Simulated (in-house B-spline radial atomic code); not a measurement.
# Bh⁵⁴⁺: RPA and G0W0 on different mean-field starts

Question: which mean-field start gives which removal energy for Bh⁵⁴⁺, before and after G0W0?

Program: an in-house B-spline radial atomic code, version 1. Level of theory: RPA, second order, AC-SOSEX and G0W0 (contour deformation) on a scalar-relativistic mean field, all electrons; no spin-orbit coupling, Breit or QED terms, no two-electron picture change. These are calculated values, not measurements, unless marked.

## (1) What is computed

- element: bohrium (Z = 107)
- charge: +54
- electrons: 53
- configuration: [Kr] 4d10 4f7 (taken from the isoelectronic series)
- Hamiltonian: scalar-relativistic (spin-free one-electron X2C), finite nucleus
- starts: Hartree-Fock, PBE, TPSS, BHandHLYP, ωB97X

The outer shells:

Bh54+
```
[Kr] core
4d [↑↓][↑↓][↑↓][↑↓][↑↓]
4f [↑ ][↑ ][↑ ][↑ ][↑ ][↑ ][↑ ]
```

## (2) Run with the Hartree-Fock start

The run's settings:

```ini
Z = 107
electrons = 53.0
configuration = [Kr] 4d10 4f7
hamiltonian = x2c
method = hf
lmax = 9
rms_radius = 5.973322202599964
spin_polarised = True
box_radius = 1.98
intervals = 59
```

Launch:

```sh
python run_gw.py task.json out
```

task.json lists these runs, among others, and the program works through them in turn.

The program writes no log. Results of the run, from its result record (rounded, main fields):

```text
{
  "status": "converged",
  "energies [hartree]": {
    "mean_field": -39560.93449,
    "exx_total": -39560.93449,
    "exchange": -536.449964,
    "rpa": -5.0459956,
    "rpa_summed": -4.9259916,
    "direct_second_order": -5.2670369,
    "second_order_exchange": 1.4669325,
    "sosex": 1.4374656
  },
  "rpa_by_multipole [hartree]": [-1.08079, -1.74541, -0.804183, -0.556868, -0.315151, -0.206839, -0.113308, -0.0622799, -0.0271624, -0.0103697, -0.00299089, -0.000609296, -3.60635e-05],
  "polarisability [bohr^3: independent particles, RPA]": [0.0109175, 0.00906923],
  "gap [hartree]": 20.78518,
  "levels [hartree]": [
    {"name": "4f up", "occ": 1, "e": -117.1268, "sx": -8.101248, "vxc": -8.101248, "sc": 0.06806209, "z": 0.9960559, "qp": -117.0655, "tail": -0.006798588},
    {"name": "4d down", "occ": 1, "e": -133.2579, "sx": -7.174651, "vxc": -7.174651, "sc": -0.006977224, "z": 0.9957141, "qp": -133.2705, "tail": -0.00559317},
    {"name": "4d up", "occ": 1, "e": -134.8939, "sx": -8.859884, "vxc": -8.859884, "sc": 0.4549952, "z": 0.9386259, "qp": -134.4442, "tail": -0.005268536},
    {"name": "4f down", "occ": 0, "e": -112.4727, "sx": -3.394415, "vxc": -3.394415, "sc": -0.2316839, "z": 0.9961804, "qp": -112.7115, "tail": -0.007116013}
  ]
}
```

Wall time 2.5 s (1 thread, shared host).

In the record, exx_total is the Hartree-Fock functional on the start's orbitals, rpa_summed the RPA energy up to lmax and rpa the same with the tail beyond it, gap the smallest same-spin excitation energy of the start. For a level, e is the start's value, sx and sc the exchange and correlation self-energies, vxc the start's own term, z the quasi-particle weight, and qp = e + sx − vxc + sc + tail. Deeper levels of weight under 0.85 meet poles of the self-energy and are not shown.

The 4f↑ level moves from -3187.18 to -3185.52 eV (weight 1.00).

The largest part of the RPA energy comes from multipole 1 (35 % of the sum).

## (3) Run with the PBE start

Changes to the settings of step 2:

```diff
@@ -4,3 +4,3 @@
 hamiltonian = x2c
-method = hf
+method = pbe,pbe
 lmax = 9
```

From the record:

```text
{
  "status": "converged",
  "energies [hartree]": {
    "mean_field": -39570.90891,
    "exx_total": -39560.86857,
    "exchange": -536.3913985,
    "rpa": -5.1924796,
    "rpa_summed": -5.0714425,
    "direct_second_order": -5.437986,
    "second_order_exchange": 1.5095439,
    "sosex": 1.476748
  },
  "rpa_by_multipole [hartree]": [-1.11596, -1.80693, -0.825277, -0.571028, -0.321666, -0.211059, -0.114949, -0.0630224, -0.027426, -0.0104575, -0.00301457, -0.000613799, -3.63331e-05],
  "polarisability [bohr^3: independent particles, RPA]": [0.0122943, 0.00996686],
  "gap [hartree]": 17.22873,
  "levels [hartree]": [
    {"name": "4f up", "occ": 1, "e": -115.1748, "sx": -8.101671, "vxc": -6.143745, "sc": 0.08349595, "z": 0.9952854, "qp": -117.0561, "tail": -0.006854871},
    {"name": "4d down", "occ": 1, "e": -131.6238, "sx": -7.19519, "vxc": -5.551573, "sc": 0.0003149383, "z": 0.9948609, "qp": -133.2727, "tail": -0.005636239},
    {"name": "4p down", "occ": 1, "e": -152.0404, "sx": -8.714311, "vxc": -5.942899, "sc": -0.1610918, "z": 0.9211511, "qp": -154.9775, "tail": -0.004672416},
    {"name": "4f down", "occ": 0, "e": -114.395, "sx": -3.427048, "vxc": -5.350172, "sc": -0.2488785, "z": 0.9954649, "qp": -112.728, "tail": -0.007203996}
  ]
}
```

Wall time 2.5 s (1 thread, shared host).

The 4f↑ level moves from -3134.07 to -3185.26 eV (weight 1.00).

## (4) Run with the TPSS start

Changes to the settings of step 3:

```diff
@@ -4,3 +4,3 @@
 hamiltonian = x2c
-method = pbe,pbe
+method = tpss,tpss
 lmax = 9
```

From the record:

```text
{
  "status": "converged",
  "energies [hartree]": {
    "mean_field": -39568.74035,
    "exx_total": -39560.89182,
    "exchange": -536.385693,
    "rpa": -5.1860168,
    "rpa_summed": -5.0651093,
    "direct_second_order": -5.4306149,
    "second_order_exchange": 1.5076594,
    "sosex": 1.474989
  },
  "rpa_by_multipole [hartree]": [-1.11342, -1.80524, -0.824472, -0.570484, -0.321349, -0.210849, -0.114833, -0.0629583, -0.0273979, -0.0104466, -0.00301127, -0.000613128, -3.6299e-05],
  "polarisability [bohr^3: independent particles, RPA]": [0.012261, 0.00994421],
  "gap [hartree]": 17.29504,
  "levels [hartree]": [
    {"name": "4f up", "occ": 1, "e": -115.1656, "sx": -8.100861, "vxc": -6.130179, "sc": 0.08316226, "z": 0.9953059, "qp": -117.0599, "tail": -0.006847011},
    {"name": "4d down", "occ": 1, "e": -131.6314, "sx": -7.19334, "vxc": -5.55411, "sc": 0.0001488697, "z": 0.9948888, "qp": -133.2762, "tail": -0.005627413},
    {"name": "4p down", "occ": 1, "e": -152.1347, "sx": -8.713625, "vxc": -6.032514, "sc": -0.167338, "z": 0.9192181, "qp": -154.9878, "tail": -0.004655268},
    {"name": "4f down", "occ": 0, "e": -114.3364, "sx": -3.425576, "vxc": -5.285828, "sc": -0.2479085, "z": 0.995491, "qp": -112.7313, "tail": -0.007193005}
  ]
}
```

Wall time 2.1 s (1 thread, shared host).

Highest level 4f↑: -3133.82 eV in the start, -3185.36 eV after G0W0, weight 1.00.

## (5) Run with the BHandHLYP start

Changes to the settings of step 4:

```diff
@@ -4,3 +4,3 @@
 hamiltonian = x2c
-method = tpss,tpss
+method = bhandhlyp
 lmax = 9
```

From the record:

```text
{
  "status": "converged",
  "energies [hartree]": {
    "mean_field": -39568.46917,
    "exx_total": -39560.91685,
    "exchange": -536.4262372,
    "rpa": -5.1176507,
    "rpa_summed": -4.9971417,
    "direct_second_order": -5.350273,
    "second_order_exchange": 1.4875902,
    "sosex": 1.4565575
  },
  "rpa_by_multipole [hartree]": [-1.09831, -1.77514, -0.814544, -0.563787, -0.318351, -0.208895, -0.114113, -0.0626435, -0.0272915, -0.0104127, -0.00300244, -0.000611479, -3.61915e-05],
  "polarisability [bohr^3: independent particles, RPA]": [0.0115577, 0.00949451],
  "gap [hartree]": 19.00342,
  "levels [hartree]": [
    {"name": "4f up", "occ": 1, "e": -116.1692, "sx": -8.101071, "vxc": -7.140513, "sc": 0.07530617, "z": 0.9957006, "qp": -117.0613, "tail": -0.006826874},
    {"name": "4d down", "occ": 1, "e": -132.4643, "sx": -7.185313, "vxc": -6.386907, "sc": -0.003584573, "z": 0.995319, "qp": -133.2719, "tail": -0.005614907},
    {"name": "4f down", "occ": 0, "e": -113.4608, "sx": -3.41107, "vxc": -4.397071, "sc": -0.2402383, "z": 0.9958431, "qp": -112.7222, "tail": -0.007160624}
  ]
}
```

It took 2.4 s on 1 thread, shared host.

G0W0 moves 4f↑ down by 24.3 eV, to -3185.40 eV.

## (6) Run with the ωB97X start

Changes to the settings of step 5:

```diff
@@ -4,3 +4,3 @@
 hamiltonian = x2c
-method = bhandhlyp
+method = wb97x
 lmax = 9
```

From the record:

```text
{
  "status": "converged",
  "energies [hartree]": {
    "mean_field": -39573.30613,
    "exx_total": -39560.87427,
    "exchange": -536.4587851,
    "rpa": -5.1603727,
    "rpa_summed": -5.0394843,
    "direct_second_order": -5.399741,
    "second_order_exchange": 1.5000673,
    "sosex": 1.4681152
  },
  "rpa_by_multipole [hartree]": [-1.10818, -1.79277, -0.820816, -0.56807, -0.320378, -0.210225, -0.114659, -0.0628982, -0.0273841, -0.0104444, -0.00301138, -0.000613301, -3.63077e-05],
  "polarisability [bohr^3: independent particles, RPA]": [0.0118773, 0.00968777],
  "gap [hartree]": 18.08616,
  "levels [hartree]": [
    {"name": "4f up", "occ": 1, "e": -115.6332, "sx": -8.106666, "vxc": -6.622763, "sc": 0.0789338, "z": 0.9955124, "qp": -117.0451, "tail": -0.006850341},
    {"name": "4d down", "occ": 1, "e": -132.0449, "sx": -7.195648, "vxc": -5.988711, "sc": -0.002188514, "z": 0.9951053, "qp": -133.2597, "tail": -0.00563424},
    {"name": "4p down", "occ": 1, "e": -152.6453, "sx": -8.715029, "vxc": -6.563543, "sc": -0.2952488, "z": 0.8713201, "qp": -155.0965, "tail": -0.0043982},
    {"name": "4f down", "occ": 0, "e": -113.9587, "sx": -3.423811, "vxc": -4.926138, "sc": -0.244459, "z": 0.9956714, "qp": -112.7081, "tail": -0.007195419}
  ]
}
```

Run time: 2.6 s. Hardware: 1 thread, shared host.

The 4f↑ level moves from -3146.54 to -3184.96 eV (weight 1.00).

## (7) All runs in one table

| start | level | mean field (eV) | G0W0 (eV) | weight | RPA (hartree) | RPA+SOSEX (hartree) | α, direct RPA (bohr³) | time |
| --- | --- | --- | --- | --- | --- | --- | --- | --- |
| Hartree-Fock | 4f↑ | -3187.18 | -3185.52 | 0.996 | -5.04600 | -3.60853 | 0.009069 | 2.5 s |
| PBE | 4f↑ | -3134.07 | -3185.26 | 0.995 | -5.19248 | -3.71573 | 0.009967 | 2.5 s |
| TPSS | 4f↑ | -3133.82 | -3185.36 | 0.995 | -5.18602 | -3.71103 | 0.009944 | 2.1 s |
| BHandHLYP | 4f↑ | -3161.13 | -3185.40 | 0.996 | -5.11765 | -3.66109 | 0.009495 | 2.4 s |
| ωB97X | 4f↑ | -3146.54 | -3184.96 | 0.996 | -5.16037 | -3.69226 | 0.009688 | 2.6 s |

Times are single runs on a shared host.

## (8) Summary of results

| quantity | value |
| --- | --- |
| highest level, mean field (range over the runs) | -3187.18 to -3133.82 eV |
| highest level, G0W0 (range over the runs) | -3185.52 to -3184.96 eV |
| RPA correlation energy | -5.192 to -5.046 hartree |
| RPA+SOSEX | -3.7157 to -3.6085 hartree |

What this shows: Across the starts the mean-field level varies by 53.4 eV and the G0W0 level by 0.56 eV (1.0 % as much). Starts without exact exchange bind the level too weakly, through self-interaction, and G0W0 pulls it down by 51 to 52 eV. RPA gives the most correlation on PBE and the least on Hartree-Fock (2.8 % apart); over the runs it loosely follows the gap of the start, as smaller excitation energies give more correlation. Spin-orbit coupling, which splits the 4f shell strongly in so heavy an element, is left out.
